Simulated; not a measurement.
# WO3 (triplet): energies up the ladder, part 2 of 2

Aim: energies up the ladder, for WO3 (triplet), with the cost of each level. Spin multiplicity 3.

Gaussian bases. Earlier steps stand in the parts before.

## 6. Single point, r2SCAN-D4/def2-TZVPPD

input.yaml

```yaml
crystal:
  periodic: [false, false, false]
  atoms:
    - { symbol: O, position_ang: [-0.12185761, 1.67420709, 0.07352482] }
    - { symbol: W, position_ang: [0.02771008, 0.01685352, -0.29024683] }
    - { symbol: O, position_ang: [1.55997377, -0.61610418, 0.10093934] }
    - { symbol: O, position_ang: [-1.46583625, -1.07501642, 0.11580266] }
magnetization:
  spin_polarized: true
  initial_magnetization: 2
basis:
  gaussian: { orbitals: def2-TZVPPD.json }
hamiltonian:
  xc: r2scan
  dispersion: d4
```

Launch:

```bash
> dft run input.yaml --threads 4 --pin off --max-ram 10240MiB --backend cpu --events-out ev --progress --plain --runs-dir out
```

Output:

```text
Warning: RAYON_NUM_THREADS=4 ignored (pool sized by the plan → 4); use --threads N
Engine: dft, aarch64-unknown-linux-gnu
Functional definition: r2SCAN
  parameter k0 = 0.174
  parameter k1 = 0.065
  parameter a1 = 4.9479
  exchange = r2scan_x(k0 = k0, k1 = k1, a1 = a1)
  correlation = r2scan_c
898 factors; their error is unknown
mean field evaluation 1: about -7951.6575 eV, gradient 7.1e1 eV
mean field evaluation 2: about -7654.5636 eV, gradient 2.4e2 eV
mean field evaluation 4: about -7948.9032 eV, gradient 6.7e1 eV
mean field evaluation 8: about -7968.6510 eV, gradient 9.4e-1 eV
mean field evaluation 16: about -7968.6486 eV, gradient 1.4e-3 eV
mean field evaluation 32: about -7968.6486 eV, gradient 2.5e-5 eV
mean field evaluation 64: about -7968.5988 eV, gradient 2.9e0 eV
mean field -7968.64861421 eV, -292.8424352281 hartree, gradient 1.3e-5 eV, S^2 2.009966; 7 other end points of the search recorded, 0 dependent functions left out
reference -7968.64863998 eV, -292.8424361753 hartree; 20, 18 occupied and 159, 161 virtual orbitals, 898 factors
Total energy: -7968.66691872 eV, -292.8431079064 hartree
```

Wall time 35 s (4 threads of Arm Neoverse N1, shared host); peak memory 0.53 GiB.

## 7. Single point, B3LYP-D4/def2-TZVPPD

input.yaml, as its differences from that of step 6:

```diff
@@ -13,3 +13,3 @@
 hamiltonian:
-  xc: r2scan
+  xc: { name: B3LYP }
   dispersion: d4
```

Launch:

```bash
> dft run input.yaml --threads 4 --pin off --max-ram 10240MiB --backend cpu --events-out ev --progress --plain --runs-dir out
```

Output:

```text
Warning: RAYON_NUM_THREADS=4 ignored (pool sized by the plan → 4); use --threads N
Engine: dft, aarch64-unknown-linux-gnu
Functional definition: B3LYP
  parameter a0 = 0.2
  parameter ax = 0.72
  parameter ac = 0.81
  exchange = (1 - a0 - ax)*slater_x + ax*b88_x + a0*exact_x
  correlation = (1 - ac)*vwn_rpa_c + ac*lyp_c
969 factors; their error is unknown
mean field evaluation 1: about -7953.0039 eV, gradient 7.2e1 eV
mean field evaluation 2: about -7686.7373 eV, gradient 2.4e2 eV
mean field evaluation 4: about -7953.5824 eV, gradient 6.3e1 eV
mean field evaluation 8: about -7970.6861 eV, gradient 6.9e-1 eV
mean field evaluation 16: about -7970.7160 eV, gradient 6.9e-3 eV
mean field evaluation 32: about -7970.7161 eV, gradient 5.5e-5 eV
mean field -7970.71605033 eV, -292.9184121044 hartree, gradient 1.2e-5 eV, S^2 2.007822; 4 other end points of the search recorded, 0 dependent functions left out
reference -7970.71631239 eV, -292.9184217348 hartree; 20, 18 occupied and 159, 161 virtual orbitals, 969 factors
Total energy: -7970.85562690 eV, -292.9235414487 hartree
```

It took 19 s on 4 threads of Arm Neoverse N1, shared host; peak memory 0.62 GiB.

## 8. Single point, wB97M-V/def2-TZVPPD

input.yaml, as its differences from that of step 7:

```diff
@@ -13,3 +13,2 @@
 hamiltonian:
-  xc: { name: B3LYP }
-  dispersion: d4
+  xc: { name: wB97M-V }
```

Launch:

```bash
> dft run input.yaml --threads 4 --pin off --max-ram 10240MiB --backend cpu --events-out ev --progress --plain --runs-dir out
```

Output, shortened:

```text
Warning: RAYON_NUM_THREADS=4 ignored (pool sized by the plan → 4); use --threads N
[...]
Functional definition: wB97M-V
[...]
  gx(w, u) = 1 - cx + cx01*u + cx10*w
  gss(w, u) = css00 + css04*u^4 + css10*w + css20*w^2 + css43*w^4*u^3
  gos(w, u) = cos00 + cos10*w + (cos20 + cos21*u)*w^2 + (cos60 + cos61*u)*w^6
[...]
      + integral(e_c_pw_mod_opposite_spin*gos(b97_w_opposite, b97_u_opposite)) + vv10(b, c)
901 factors; their error is unknown
236 factors; integrals over basis functions are off by at most 2.5e-5 eV
[...]
mean field -7965.80361254 eV, -292.7378833452 hartree, gradient 2.1e-5 eV, S^2 2.008339; 4 other end points of the search recorded, 0 dependent functions left out
reference -7965.80368085 eV, -292.7378858557 hartree; 20, 18 occupied and 159, 161 virtual orbitals, 901 factors
Total energy: -7965.80368085 eV, -292.7378858557 hartree
```

Wall time 60 s (4 threads of Arm Neoverse N1, shared host); peak memory 0.86 GiB.

## 9. Single point, B2PLYP/def2-TZVPPD

input.yaml, as its differences from that of step 8:

```diff
@@ -13,2 +13,2 @@
 hamiltonian:
-  xc: { name: wB97M-V }
+  xc: { name: B2PLYP }
```

Launch:

```bash
> dft run input.yaml --threads 4 --pin off --max-ram 10240MiB --backend cpu --events-out ev --progress --plain --runs-dir out
```

Output, shortened:

```text
Warning: RAYON_NUM_THREADS=4 ignored (pool sized by the plan → 4); use --threads N
[...]
Functional definition: B2PLYP
[...]
1140 factors; integrals over basis functions are off by at most 8.8e-4 eV
[...]
mean field -7952.90860543 eV, -292.2640005746 hartree, gradient 8.8e-6 eV, S^2 2.012146; 5 other end points of the search recorded, 0 dependent functions left out
3 core orbitals not correlated: weight in the atoms' cores, before any rotation towards them, 1.000 or more for the frozen orbitals, at most 0.000 for the correlated occupied ones
reference -7952.90876893 eV, -292.2640065830 hartree; 17, 15 occupied and 159, 161 virtual orbitals, 1140 factors
second order -39.21256849 eV of doubles, -0.00000000 eV of singles
Total energy: -7963.49616242 eV, -292.6530861175 hartree
```

It took 30 s on 4 threads of Arm Neoverse N1, shared host; peak memory 0.68 GiB.

## 10. Single point, LDA/def2-TZVPPD

input.yaml, as its differences from that of step 9:

```diff
@@ -13,2 +13,2 @@
 hamiltonian:
-  xc: { name: B2PLYP }
+  xc: lda
```

Launch:

```bash
> dft run input.yaml --threads 4 --pin off --max-ram 10240MiB --backend cpu --events-out ev --progress --plain --runs-dir out
```

Output:

```text
Warning: RAYON_NUM_THREADS=4 ignored (pool sized by the plan → 4); use --threads N
Engine: dft, aarch64-unknown-linux-gnu
Functional definition: SPW92
  exchange = slater_x
  correlation = pw_c
898 factors; their error is unknown
mean field evaluation 1: about -7905.3906 eV, gradient 7.5e1 eV
mean field evaluation 2: about -7577.3123 eV, gradient 2.5e2 eV
mean field evaluation 4: about -7899.9692 eV, gradient 7.6e1 eV
mean field evaluation 8: about -7924.0519 eV, gradient 5.0e0 eV
mean field evaluation 16: about -7924.1506 eV, gradient 8.1e-5 eV
mean field evaluation 32: about -7923.3757 eV, gradient 8.8e0 eV
mean field evaluation 64: about -7924.1256 eV, gradient 1.4e-1 eV
mean field evaluation 96: about -7924.1260 eV, gradient 8.1e-2 eV
mean field -7924.15061863 eV, -291.2071640526 hartree, gradient 1.6e-5 eV, S^2 2.004762; 10 other end points of the search recorded, 0 dependent functions left out
reference -7924.15067334 eV, -291.2071660629 hartree; 20, 18 occupied and 159, 161 virtual orbitals, 898 factors
Total energy: -7924.15067334 eV, -291.2071660629 hartree
```

Wall time 16 s (4 threads of Arm Neoverse N1, shared host); peak memory 0.48 GiB.

## 11. Single point, PBE0-D4/def2-SVPD

input.yaml, as its differences from that of step 10:

```diff
@@ -11,4 +11,5 @@
 basis:
-  gaussian: { orbitals: def2-TZVPPD.json }
+  gaussian: { orbitals: def2-SVPD }
 hamiltonian:
-  xc: lda
+  xc: pbe0
+  dispersion: d4
```

Launch:

```bash
> dft run input.yaml --threads 4 --pin off --max-ram 10240MiB --backend cpu --events-out ev --progress --plain --runs-dir out
```

Output:

```text
Warning: RAYON_NUM_THREADS=4 ignored (pool sized by the plan → 4); use --threads N
Engine: dft, aarch64-unknown-linux-gnu
Functional definition: PBE0
  parameter a = 0.25
  parameter kappa = 0.804
  parameter beta = 0.06672455060314922
  exchange = (1 - a)*pbe_x(kappa = kappa, mu = beta*pi^2/3) + a*exact_x
  correlation = pbe_c(beta = beta)
911 factors; their error is unknown
mean field evaluation 1: about -7939.4651 eV, gradient 6.5e1 eV
mean field evaluation 2: about -7734.1339 eV, gradient 2.2e2 eV
mean field evaluation 4: about -7952.3836 eV, gradient 2.7e1 eV
mean field evaluation 8: about -7955.3724 eV, gradient 2.3e-1 eV
mean field evaluation 16: about -7955.4459 eV, gradient 3.7e-3 eV
mean field evaluation 32: about -7955.4459 eV, gradient 1.6e-4 eV
mean field -7955.44586428 eV, -292.3572431173 hartree, gradient 1.6e-5 eV, S^2 2.009077; 4 other end points of the search recorded, 0 dependent functions left out
reference -7955.44589903 eV, -292.3572443943 hartree; 20, 18 occupied and 84, 86 virtual orbitals, 911 factors
Total energy: -7955.51722329 eV, -292.3598655128 hartree
```

Wall time 8.1 s (4 threads of Arm Neoverse N1, shared host); peak memory 0.34 GiB.

## 12. Single point, PBE-D4/def2-SVPD

input.yaml, as its differences from that of step 11:

```diff
@@ -13,3 +13,3 @@
 hamiltonian:
-  xc: pbe0
+  xc: pbe
   dispersion: d4
```

Launch:

```bash
> dft run input.yaml --threads 4 --pin off --max-ram 10240MiB --backend cpu --events-out ev --progress --plain --runs-dir out
```

Output:

```text
Warning: RAYON_NUM_THREADS=4 ignored (pool sized by the plan → 4); use --threads N
Engine: dft, aarch64-unknown-linux-gnu
Functional definition: PBE
  parameter kappa = 0.804
  parameter beta = 0.06672455060314922
  exchange = pbe_x(kappa = kappa, mu = beta*pi^2/3)
  correlation = pbe_c(beta = beta)
871 factors; their error is unknown
mean field evaluation 1: about -7938.4090 eV, gradient 7.3e1 eV
mean field evaluation 2: about -7612.3191 eV, gradient 2.4e2 eV
mean field evaluation 4: about -7938.1244 eV, gradient 6.5e1 eV
mean field evaluation 8: about -7957.9990 eV, gradient 1.3e-1 eV
mean field evaluation 16: about -7957.9990 eV, gradient 1.6e-5 eV
mean field evaluation 32: about -7957.9691 eV, gradient 1.4e0 eV
mean field evaluation 64: about -7957.7261 eV, gradient 9.1e-1 eV
mean field -7957.99904169 eV, -292.4510706567 hartree, gradient 5.6e-6 eV, S^2 2.005540; 10 other end points of the search recorded, 0 dependent functions left out
reference -7957.99908723 eV, -292.4510723304 hartree; 20, 18 occupied and 84, 86 virtual orbitals, 871 factors
Total energy: -7958.08385839 eV, -292.4541876130 hartree
```

Run time: 12 s. Hardware: 4 threads of Arm Neoverse N1, shared host; peak memory 0.26 GiB.

## 13. The levels compared

```csv
level,O1–W2 (Å),W2–O3 (Å),W2–O4 (Å),rotational constants (MHz),dipole (D),highest frequency (cm⁻¹),CPU time
PBE0-D4/def2-TZVPPD,1.7034,1.7034,1.8941,"7193.2, 6007.8, 3533.6",2.29,1036,13 min
```

Constants are for the commonest isotopes at the equilibrium geometry; times are CPU times of the relaxations.

## 14. Total energies

```csv
level,energy (eV),CPU time
PBE-D4/def2-TZVPPD,-7965.7436,61 s
r2SCAN-D4/def2-TZVPPD,-7968.6669,2.2 min
B3LYP-D4/def2-TZVPPD,-7970.8556,72 s
wB97M-V/def2-TZVPPD,-7965.8037,3.9 min
B2PLYP/def2-TZVPPD,-7963.4962,1.9 min
LDA/def2-TZVPPD,-7924.1507,60 s
PBE0-D4/def2-SVPD,-7955.5172,31 s
PBE-D4/def2-SVPD,-7958.0839,47 s
```

## 15. Results

This closing draws on all 2 parts.

| quantity | value |
| --- | --- |
| O1–W2 at PBE0-D4/def2-TZVPPD | 1.703 Å |
| W2–O3 at PBE0-D4/def2-TZVPPD | 1.703 Å |
| W2–O4 at PBE0-D4/def2-TZVPPD | 1.894 Å |
| frequencies at PBE0-D4/def2-TZVPPD | 132 to 1036 cm⁻¹ |
| energy at PBE-D4/def2-SVPD | -7958.084 eV |

In words: No mode is imaginary, so the geometry is a minimum. These totals serve in differences with atoms or fragments at the same level; alone they don't rank the methods. Heavy atoms carry effective core potentials in def2 sets, and spin-orbit coupling is left out.
